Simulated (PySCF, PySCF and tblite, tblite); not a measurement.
# C₅H₁₀FN: a scan of pseudorotation, part 3 of 4

PySCF and tblite. Atoms count from 0.

## 14. Couplings, coordinate held at 0: B3LYP/pcJ-1+6-31G*

What the job is given:

```
{"job": {"kind": "j", "xc": "B3LYP", "basis": {"default": "6-31G*", "H": "pcJ-1", "F": "pcJ-1"}, "nuclei": ["H", "F"], "every": 4, "pop": false}, "charge": 0, "multiplicity": 1}
C      2.033283    -0.048021    -0.094298
N      0.752822     0.113430     0.554462
C     -0.077639    -1.092919     0.583163
C     -1.322460    -0.793209    -0.250848
C     -1.482354     0.707605    -0.033632
F     -2.190813     1.303986    -1.052155
C     -0.037027     1.207414     0.001026
H      2.585527     0.887340    -0.011696
H      2.596168    -0.824783     0.421066
H      1.951720    -0.313079    -1.160754
H     -0.360907    -1.286626     1.624675
H      0.470281    -1.959932     0.210150
H     -2.193000    -1.366547     0.058632
H     -1.137900    -0.972660    -1.311383
H     -2.022621     0.935201     0.891433
H      0.266048     1.452579    -1.027182
H      0.080479     2.102362     0.616985
```

Standard output:

```text
coarse grid: 13784 points
cycle   1  E = -351.1125884247  dE =  7.861e-01  |g| = 5.643e-01  |ddm| = 3.406e+00
cycle   2  E = -351.0796150774  dE =  3.297e-02  |g| = 7.549e-01  |ddm| = 1.044e+00
cycle   3  E = -351.1753223262  dE = -9.571e-02  |g| = 7.287e-02  |ddm| = 5.632e-01
cycle   4  E = -351.1761314332  dE = -8.091e-04  |g| = 3.353e-02  |ddm| = 7.427e-02
cycle   5  E = -351.1763755856  dE = -2.442e-04  |g| = 6.089e-03  |ddm| = 3.165e-02
cycle   6  E = -351.1763830708  dE = -7.485e-06  |g| = 1.972e-03  |ddm| = 7.665e-03
final grid: 132360 points
cycle   7  E = -351.1397021608  dE = -7.600e-05  |g| = 9.320e-03  |ddm| = 2.917e-02
cycle   8  E = -351.1396827208  dE =  1.944e-05  |g| = 1.373e-02  |ddm| = 1.951e-02
cycle   9  E = -351.1397212102  dE = -3.849e-05  |g| = 1.190e-03  |ddm| = 1.170e-02
cycle  10  E = -351.1397214561  dE = -2.459e-07  |g| = 2.646e-04  |ddm| = 9.565e-04
cycle  11  E = -351.1397214695  dE = -1.342e-08  |g| = 3.982e-05  |ddm| = 2.151e-04
cycle  12  E = -351.1397214698  dE = -3.092e-10  |g| = 1.602e-05  |ddm| = 5.206e-05
converged SCF energy = -351.1397214698

Indirect spin-spin couplings (Hz)
  i      j    bonds     total        FC       PSO       DSO        SD
  5 F    8 H    5      1.103     1.428     0.835    -1.144    -0.014
  5 F   10 H    4     -1.797    -1.141     0.634    -1.338     0.049
  5 F   11 H    4      1.365     1.880     0.891    -1.339    -0.067
  5 F   12 H    3     -1.389    -2.131     1.530    -0.695    -0.092
  5 F   13 H    3     20.426    19.626     1.048     0.358    -0.605
  5 F   14 H    2     63.359    58.794     9.007    -0.875    -3.568
  5 F   15 H    3     22.278    22.053     0.337     0.600    -0.712
  5 F   16 H    3      0.734     0.375     1.286    -0.756    -0.171
  7 H    8 H    2    -14.913   -14.362     1.914    -2.465         -
  7 H    9 H    2    -10.859   -10.365     1.830    -2.324         -
  7 H   10 H    4     -0.806    -0.291     1.195    -1.711         -
  7 H   11 H    4     -0.303     0.245     1.182    -1.730         -
  7 H   13 H    5     -0.354    -0.042     0.657    -0.970         -
  7 H   14 H    5     -0.314     0.016     0.815    -1.145         -
  7 H   15 H    4      0.798     0.538    -0.610     0.870         -
  8 H    9 H    2     -9.835    -9.321     1.858    -2.373         -
  8 H   10 H    4      0.251     0.412     0.293    -0.454         -
  8 H   11 H    4      0.530     0.062    -1.022     1.490         -
  8 H   12 H    5     -0.286     0.065     0.854    -1.205         -
  8 H   15 H    4     -0.602    -0.054     1.126    -1.674         -
  8 H   16 H    4     -1.005    -0.499     1.098    -1.604         -
  9 H   10 H    4     -0.606    -0.041     1.233    -1.798         -
  9 H   11 H    4      0.302     0.016    -0.661     0.947         -
  9 H   12 H    5     -0.280     0.054     0.739    -1.073         -
  9 H   13 H    5      0.213    -0.092    -0.879     1.184         -
  9 H   15 H    4      0.984     0.484    -1.199     1.698         -
  9 H   16 H    4     -0.393     0.063     0.989    -1.446         -
 10 H   11 H    2    -11.934   -11.597     1.618    -1.955         -
 10 H   12 H    3      6.573     6.443    -0.111     0.241         -
 10 H   13 H    3     13.329    14.181     1.674    -2.526         -
 10 H   15 H    4     -0.710    -0.041     1.462    -2.130         -
 10 H   16 H    4     -0.760    -0.428     0.657    -0.989         -
 11 H   12 H    3      0.175     0.524     0.725    -1.074         -
 11 H   13 H    3     10.183    10.068    -0.229     0.343         -
 11 H   14 H    4     -1.257    -0.671     1.231    -1.816         -
 11 H   15 H    4     -0.683    -0.293     0.767    -1.158         -
 11 H   16 H    4     -0.905    -0.241     1.494    -2.159         -
 12 H   13 H    2    -12.342   -12.020     1.702    -2.024         -
 12 H   14 H    3      7.116     7.038    -0.149     0.227         -
 12 H   15 H    4     -1.204    -0.624     1.284    -1.864         -
 12 H   16 H    4     -0.180     0.376     1.296    -1.852         -
 13 H   14 H    3      9.511    10.423     1.706    -2.618         -
 13 H   15 H    4      0.559     0.319    -0.648     0.887         -
 13 H   16 H    4     -0.828    -0.222     1.322    -1.928         -
 14 H   15 H    3      7.753     8.591     1.600    -2.437         -
 14 H   16 H    3      8.006     7.846    -0.314     0.474         -
 15 H   16 H    2    -10.065    -9.792     1.422    -1.694         -
```

Run time: 16 s. Hardware: 1 thread of AMD EPYC 9R45, shared host; peak memory 0.94 GiB.

This run: HOMO -5.66 eV, LUMO 1.14 eV; dipole 1.51 D.

## 15. Couplings, coordinate held at 72.1: B3LYP/pcJ-1+6-31G*

What the job is given:

```
{"job": {"kind": "j", "xc": "B3LYP", "basis": {"default": "6-31G*", "H": "pcJ-1", "F": "pcJ-1"}, "nuclei": ["H", "F"], "every": 4, "pop": false}, "charge": 0, "multiplicity": 1}
C      2.086572     0.031171     0.290090
N      0.661380     0.080627     0.502025
C     -0.024914    -1.159645     0.168376
C     -1.498215    -0.769846    -0.009545
C     -1.487798     0.764148    -0.063871
F     -2.245990     1.234004    -1.114552
C     -0.014705     1.122358    -0.243032
H      2.523493     0.980882     0.594340
H      2.506652    -0.760850     0.908170
H      2.353722    -0.161025    -0.761996
H      0.123219    -1.880207     0.975015
H      0.371693    -1.597105    -0.763482
H     -2.112837    -1.128281     0.813614
H     -1.906875    -1.161182    -0.940053
H     -1.911044     1.213604     0.839170
H      0.228665     1.105914    -1.320006
H      0.236740     2.104226     0.159591
```

Standard output:

```text
coarse grid: 13784 points
cycle   1  E = -351.1171488023  dE =  7.867e-01  |g| = 5.628e-01  |ddm| = 3.413e+00
cycle   2  E = -351.0832242399  dE =  3.392e-02  |g| = 7.563e-01  |ddm| = 1.007e+00
cycle   3  E = -351.1792981460  dE = -9.607e-02  |g| = 7.066e-02  |ddm| = 5.476e-01
cycle   4  E = -351.1800549606  dE = -7.568e-04  |g| = 3.315e-02  |ddm| = 7.177e-02
cycle   5  E = -351.1802944145  dE = -2.395e-04  |g| = 5.470e-03  |ddm| = 2.984e-02
cycle   6  E = -351.1803002250  dE = -5.811e-06  |g| = 2.027e-03  |ddm| = 6.928e-03
final grid: 132360 points
cycle   7  E = -351.1450728963  dE = -7.383e-05  |g| = 9.282e-03  |ddm| = 2.642e-02
cycle   8  E = -351.1450530544  dE =  1.984e-05  |g| = 1.370e-02  |ddm| = 1.983e-02
cycle   9  E = -351.1450923299  dE = -3.928e-05  |g| = 1.251e-03  |ddm| = 1.186e-02
cycle  10  E = -351.1450926065  dE = -2.765e-07  |g| = 2.805e-04  |ddm| = 9.929e-04
cycle  11  E = -351.1450926214  dE = -1.489e-08  |g| = 5.079e-05  |ddm| = 2.261e-04
cycle  12  E = -351.1450926218  dE = -4.663e-10  |g| = 2.243e-05  |ddm| = 5.970e-05
converged SCF energy = -351.1450926218

Indirect spin-spin couplings (Hz)
  i      j    bonds     total        FC       PSO       DSO        SD
  5 F    7 H    5      0.285     0.424     0.658    -0.874     0.077
  5 F    8 H    5      1.564     1.881     0.822    -1.153     0.013
  5 F   10 H    4      1.488     1.918     0.997    -1.513     0.087
  5 F   11 H    4     -0.699    -0.657     0.935    -0.688    -0.290
  5 F   12 H    3      7.391     7.312     1.446    -1.149    -0.218
  5 F   13 H    3     33.535    33.278     0.398     0.611    -0.752
  5 F   14 H    2     64.518    60.517     8.593    -0.873    -3.719
  5 F   15 H    3     19.683    19.290     0.463     0.536    -0.607
  5 F   16 H    3     -0.105    -0.573     1.369    -0.726    -0.175
  7 H    8 H    2    -14.580   -14.013     1.948    -2.515         -
  7 H    9 H    2    -11.006   -10.499     1.871    -2.378         -
  7 H   10 H    4     -0.771    -0.251     1.108    -1.628         -
  7 H   11 H    4     -0.927    -0.377     1.163    -1.713         -
  7 H   13 H    5     -0.534    -0.120     0.984    -1.398         -
  7 H   14 H    5     -0.236    -0.022     0.504    -0.718         -
  7 H   15 H    4      0.435     0.524     0.160    -0.249         -
  8 H    9 H    2    -10.875   -10.368     1.872    -2.378         -
  8 H   11 H    4      0.687     0.669    -0.014     0.033         -
  8 H   12 H    5     -0.250     0.012     0.631    -0.894         -
  8 H   13 H    5     -0.388    -0.052     0.821    -1.156         -
  8 H   15 H    4     -1.125    -0.585     1.118    -1.659         -
  8 H   16 H    4     -0.552    -0.029     1.093    -1.616         -
  9 H   11 H    4      1.012     0.501    -1.153     1.664         -
  9 H   12 H    5     -0.153     0.253     0.952    -1.359         -
  9 H   13 H    5     -0.181    -0.004     0.358    -0.534         -
  9 H   15 H    4      1.147     0.692    -1.091     1.546         -
 10 H   11 H    2     -9.166    -8.861     1.583    -1.888         -
 10 H   12 H    3     10.916    10.722    -0.310     0.504         -
 10 H   13 H    3      2.298     2.865     1.111    -1.678         -
 10 H   14 H    4     -0.431    -0.110     0.650    -0.971         -
 10 H   15 H    4     -1.272    -0.631     1.342    -1.982         -
 10 H   16 H    4     -0.388     0.206     1.373    -1.968         -
 11 H   12 H    3      7.158     7.869     1.405    -2.116         -
 11 H   13 H    3     12.315    12.037    -0.525     0.803         -
 11 H   14 H    4     -0.956    -0.323     1.359    -1.993         -
 11 H   16 H    4     -1.368    -0.736     1.327    -1.959         -
 12 H   13 H    2    -14.599   -14.267     1.719    -2.051         -
 12 H   14 H    3     10.904    10.673    -0.476     0.708         -
 12 H   15 H    4     -1.012    -0.394     1.368    -1.986         -
 13 H   14 H    3      4.505     5.251     1.481    -2.227         -
 13 H   16 H    4     -1.136    -0.509     1.375    -2.002         -
 14 H   15 H    3      7.470     8.315     1.633    -2.478         -
 14 H   16 H    3      7.262     7.105    -0.294     0.451         -
 15 H   16 H    2     -9.101    -8.823     1.426    -1.704         -
```

It took 16 s on 1 thread of AMD EPYC 9R45, shared host; peak memory 0.94 GiB.

In short: HOMO -5.98 eV, LUMO 1.16 eV; dipole 1.64 D.

## 16. Couplings, coordinate held at 143.8: B3LYP/pcJ-1+6-31G*

What the job is given:

```
{"job": {"kind": "j", "xc": "B3LYP", "basis": {"default": "6-31G*", "H": "pcJ-1", "F": "pcJ-1"}, "nuclei": ["H", "F"], "every": 4, "pop": false}, "charge": 0, "multiplicity": 1}
C      2.082106     0.100944     0.095247
N      0.702070     0.072952     0.510877
C      0.008097    -1.163600     0.184606
C     -1.464004    -0.781241     0.277204
C     -1.468652     0.605368    -0.356584
F     -1.580121     0.491239    -1.731235
C     -0.100961     1.186367     0.009190
H      2.537739     1.029751     0.435956
H      2.605369    -0.734255     0.559318
H      2.202369     0.027463    -0.998084
H      0.292985    -1.942614     0.894193
H      0.241458    -1.511143    -0.836267
H     -1.774959    -0.703335     1.317535
H     -2.119536    -1.468781    -0.252824
H     -2.309773     1.233113    -0.047635
H      0.342632     1.650047    -0.882233
H     -0.190000     1.947916     0.789476
```

Standard output:

```text
coarse grid: 13784 points
cycle   1  E = -351.1156417097  dE =  7.872e-01  |g| = 5.750e-01  |ddm| = 3.407e+00
cycle   2  E = -351.0724988450  dE =  4.314e-02  |g| = 7.989e-01  |ddm| = 1.057e+00
cycle   3  E = -351.1806582030  dE = -1.082e-01  |g| = 7.520e-02  |ddm| = 5.947e-01
cycle   4  E = -351.1815384762  dE = -8.803e-04  |g| = 3.434e-02  |ddm| = 7.546e-02
cycle   5  E = -351.1817952393  dE = -2.568e-04  |g| = 5.655e-03  |ddm| = 3.077e-02
cycle   6  E = -351.1818014989  dE = -6.260e-06  |g| = 1.885e-03  |ddm| = 6.855e-03
final grid: 132360 points
cycle   7  E = -351.1453074819  dE = -7.440e-05  |g| = 9.353e-03  |ddm| = 2.794e-02
cycle   8  E = -351.1452889398  dE =  1.854e-05  |g| = 1.353e-02  |ddm| = 1.929e-02
cycle   9  E = -351.1453270244  dE = -3.808e-05  |g| = 1.190e-03  |ddm| = 1.144e-02
cycle  10  E = -351.1453272712  dE = -2.468e-07  |g| = 2.949e-04  |ddm| = 9.845e-04
cycle  11  E = -351.1453272875  dE = -1.629e-08  |g| = 4.881e-05  |ddm| = 2.502e-04
cycle  12  E = -351.1453272880  dE = -4.450e-10  |g| = 1.878e-05  |ddm| = 5.911e-05
converged SCF energy = -351.1453272880

Indirect spin-spin couplings (Hz)
  i      j    bonds     total        FC       PSO       DSO        SD
  5 F   10 H    4      0.799     1.197     1.243    -1.469    -0.171
  5 F   11 H    4      1.455     1.456    -0.589     0.776    -0.188
  5 F   12 H    3     36.443    38.271     0.266    -1.881    -0.213
  5 F   13 H    3     19.309    18.109     1.334     0.348    -0.482
  5 F   14 H    2     62.090    58.940     7.761    -0.815    -3.795
  5 F   15 H    3     40.365    39.866     0.469     0.809    -0.780
  5 F   16 H    3     36.652    37.585     0.928    -1.604    -0.257
  7 H    8 H    2    -14.606   -14.046     1.931    -2.490         -
  7 H    9 H    2    -10.616   -10.113     1.850    -2.353         -
  7 H   10 H    4     -0.669    -0.158     1.085    -1.597         -
  7 H   11 H    4     -1.056    -0.506     1.131    -1.682         -
  7 H   12 H    5     -0.336    -0.007     0.782    -1.111         -
  7 H   13 H    5     -0.171     0.270     1.073    -1.514         -
  7 H   14 H    5     -0.269     0.051     0.805    -1.125         -
  7 H   15 H    4      0.947     0.707    -0.557     0.796         -
  8 H    9 H    2    -10.941   -10.443     1.839    -2.337         -
  8 H   11 H    4      0.486     0.471    -0.066     0.081         -
  8 H   12 H    5     -0.283    -0.017     0.634    -0.901         -
  8 H   13 H    5     -0.249     0.076     0.811    -1.136         -
  8 H   14 H    5      0.483     0.921     1.054    -1.493         -
  8 H   15 H    4     -0.611    -0.070     1.129    -1.670         -
  8 H   16 H    4     -1.018    -0.513     1.112    -1.617         -
  9 H   11 H    4      0.988     0.511    -1.154     1.631         -
  9 H   13 H    5     -0.303    -0.027     0.641    -0.916         -
  9 H   14 H    5     -0.193     0.199     0.929    -1.321         -
  9 H   15 H    4      1.021     0.533    -1.149     1.638         -
 10 H   11 H    2     -8.247    -7.938     1.537    -1.847         -
 10 H   12 H    3      7.830     7.772    -0.047     0.106         -
 10 H   13 H    3      0.155     0.468     0.655    -0.968         -
 10 H   14 H    4     -0.154     0.413     1.284    -1.852         -
 10 H   15 H    4     -1.152    -0.503     1.432    -2.081         -
 10 H   16 H    4     -1.297    -0.784     1.155    -1.669         -
 11 H   12 H    3     12.469    13.343     1.698    -2.572         -
 11 H   13 H    3      5.711     5.595    -0.207     0.323         -
 11 H   14 H    4     -1.197    -0.576     1.352    -1.973         -
 11 H   15 H    4     -0.272    -0.200     0.022    -0.095         -
 11 H   16 H    4     -0.676    -0.008     1.457    -2.125         -
 12 H   13 H    2    -13.795   -13.414     1.795    -2.176         -
 12 H   14 H    3      5.005     4.892    -0.187     0.301         -
 12 H   15 H    4     -0.523     0.102     1.360    -1.985         -
 12 H   16 H    4      0.425     0.452    -0.053     0.027         -
 13 H   14 H    3      0.234     0.572     0.679    -1.017         -
 13 H   15 H    4      1.066     1.597     1.256    -1.788         -
 13 H   16 H    4     -1.098    -0.490     1.342    -1.950         -
 14 H   15 H    3      0.034     0.501     0.923    -1.390         -
 14 H   16 H    3      5.917     5.718    -0.383     0.583         -
 15 H   16 H    2    -12.824   -12.533     1.468    -1.759         -
```

Run time: 15 s. Hardware: 1 thread of AMD EPYC 9R45, shared host; peak memory 0.97 GiB.

Key values: HOMO -5.71 eV, LUMO 1.24 eV; dipole 1.22 D.

## 17. Couplings, coordinate held at 216.1: B3LYP/pcJ-1+6-31G*

What the job is given:

```
{"job": {"kind": "j", "xc": "B3LYP", "basis": {"default": "6-31G*", "H": "pcJ-1", "F": "pcJ-1"}, "nuclei": ["H", "F"], "every": 4, "pop": false}, "charge": 0, "multiplicity": 1}
C      1.916099     0.065444    -0.345653
N      0.815902     0.101949     0.599616
C      0.018739    -1.127531     0.599141
C     -1.399671    -0.784790     0.096680
C     -1.276158     0.635560    -0.442103
F     -0.966121     0.615080    -1.791208
C     -0.104556     1.204101     0.361858
H      2.483990     0.990447    -0.257103
H      2.572799    -0.762794    -0.083438
H      1.592411    -0.052513    -1.388321
H     -0.020282    -1.519186     1.620138
H      0.487443    -1.881223    -0.036154
H     -2.121829    -0.801788     0.911104
H     -1.733885    -1.466663    -0.683000
H     -2.193578     1.225874    -0.360724
H      0.386076     2.027680    -0.155105
H     -0.484959     1.561334     1.324518
```

Standard output:

```text
coarse grid: 13784 points
cycle   1  E = -351.1110075782  dE =  7.708e-01  |g| = 5.737e-01  |ddm| = 3.391e+00
cycle   2  E = -351.0685692728  dE =  4.244e-02  |g| = 7.966e-01  |ddm| = 1.057e+00
cycle   3  E = -351.1758206855  dE = -1.073e-01  |g| = 7.950e-02  |ddm| = 5.946e-01
cycle   4  E = -351.1768103060  dE = -9.896e-04  |g| = 3.515e-02  |ddm| = 7.915e-02
cycle   5  E = -351.1770779854  dE = -2.677e-04  |g| = 6.216e-03  |ddm| = 3.174e-02
cycle   6  E = -351.1770860146  dE = -8.029e-06  |g| = 1.386e-03  |ddm| = 7.374e-03
final grid: 132360 points
cycle   7  E = -351.1406340450  dE = -7.611e-05  |g| = 9.091e-03  |ddm| = 2.454e-02
cycle   8  E = -351.1406181200  dE =  1.592e-05  |g| = 1.294e-02  |ddm| = 1.781e-02
cycle   9  E = -351.1406523499  dE = -3.423e-05  |g| = 1.119e-03  |ddm| = 1.023e-02
cycle  10  E = -351.1406525567  dE = -2.067e-07  |g| = 3.046e-04  |ddm| = 9.292e-04
cycle  11  E = -351.1406525732  dE = -1.646e-08  |g| = 4.398e-05  |ddm| = 2.463e-04
cycle  12  E = -351.1406525735  dE = -3.571e-10  |g| = 1.704e-05  |ddm| = 5.608e-05
converged SCF energy = -351.1406525735

Indirect spin-spin couplings (Hz)
  i      j    bonds     total        FC       PSO       DSO        SD
  5 F    7 H    5      0.672     0.905     0.236    -0.391    -0.079
  5 F    8 H    5      0.153     0.444     0.563    -0.845    -0.008
  5 F    9 H    5      3.593     3.819    -2.001     1.599     0.175
  5 F   10 H    4      0.195     0.468     1.461    -1.593    -0.140
  5 F   11 H    4     -0.170    -0.074     0.179    -0.114    -0.161
  5 F   12 H    3     37.086    38.648     0.436    -1.783    -0.215
  5 F   13 H    3     25.421    24.585     0.926     0.502    -0.592
  5 F   14 H    2     61.681    57.996     8.144    -0.783    -3.674
  5 F   15 H    3     18.587    17.471     1.126     0.408    -0.417
  5 F   16 H    3     42.294    44.120     0.223    -1.842    -0.207
  7 H    8 H    2    -14.917   -14.388     1.860    -2.389         -
  7 H    9 H    2    -10.673   -10.197     1.722    -2.198         -
  7 H   10 H    4     -0.647    -0.123     1.205    -1.729         -
  7 H   12 H    5     -0.342     0.101     1.075    -1.518         -
  7 H   13 H    5     -0.282     0.146     0.975    -1.403         -
  7 H   14 H    5     -0.400    -0.015     0.939    -1.324         -
  7 H   15 H    4      0.395    -0.189    -1.351     1.936         -
  8 H    9 H    2    -10.219    -9.738     1.758    -2.239         -
  8 H   11 H    4      0.515     0.003    -1.152     1.665         -
  8 H   12 H    5     -0.298     0.097     0.968    -1.363         -
  8 H   13 H    5     -0.272    -0.024     0.570    -0.818         -
  8 H   14 H    5      0.151     0.658     1.196    -1.703         -
  8 H   16 H    4     -0.404     0.139     1.281    -1.824         -
  9 H   10 H    4     -0.850    -0.285     1.193    -1.757         -
  9 H   11 H    4      0.278    -0.079    -0.910     1.268         -
  9 H   12 H    5     -0.418     0.009     0.966    -1.393         -
  9 H   14 H    5     -0.292     0.094     0.966    -1.352         -
  9 H   16 H    4     -1.013    -0.400     1.290    -1.904         -
 10 H   11 H    2    -12.153   -11.825     1.593    -1.921         -
 10 H   12 H    3     12.759    12.514    -0.390     0.635         -
 10 H   13 H    3      2.740     3.285     1.106    -1.651         -
 10 H   14 H    4     -0.929    -0.457     1.034    -1.505         -
 10 H   15 H    4     -1.373    -0.723     1.418    -2.068         -
 11 H   12 H    3      7.244     7.963     1.381    -2.100         -
 11 H   13 H    3     10.961    10.702    -0.479     0.738         -
 11 H   14 H    4     -1.039    -0.421     1.370    -1.988         -
 11 H   16 H    4     -1.346    -0.674     1.446    -2.119         -
 12 H   13 H    2    -15.265   -14.929     1.765    -2.101         -
 12 H   14 H    3      5.760     5.610    -0.281     0.430         -
 12 H   15 H    4     -0.689    -0.083     1.269    -1.875         -
 12 H   16 H    4      0.895     0.755    -0.402     0.541         -
 13 H   14 H    3     -0.148     0.257     0.783    -1.188         -
 13 H   15 H    4      2.207     2.785     1.354    -1.932         -
 13 H   16 H    4      0.300     0.898     1.320    -1.918         -
 14 H   15 H    3      0.036     0.309     0.564    -0.838         -
 14 H   16 H    3      3.181     3.026    -0.209     0.364         -
 15 H   16 H    2    -14.361   -14.022     1.523    -1.862         -
```

Run time: 16 s. Hardware: 1 thread of AMD EPYC 9R45, shared host; peak memory 0.98 GiB.

This run: HOMO -5.62 eV, LUMO 1.15 eV; dipole 1.18 D.

[end of part 3 of 4]
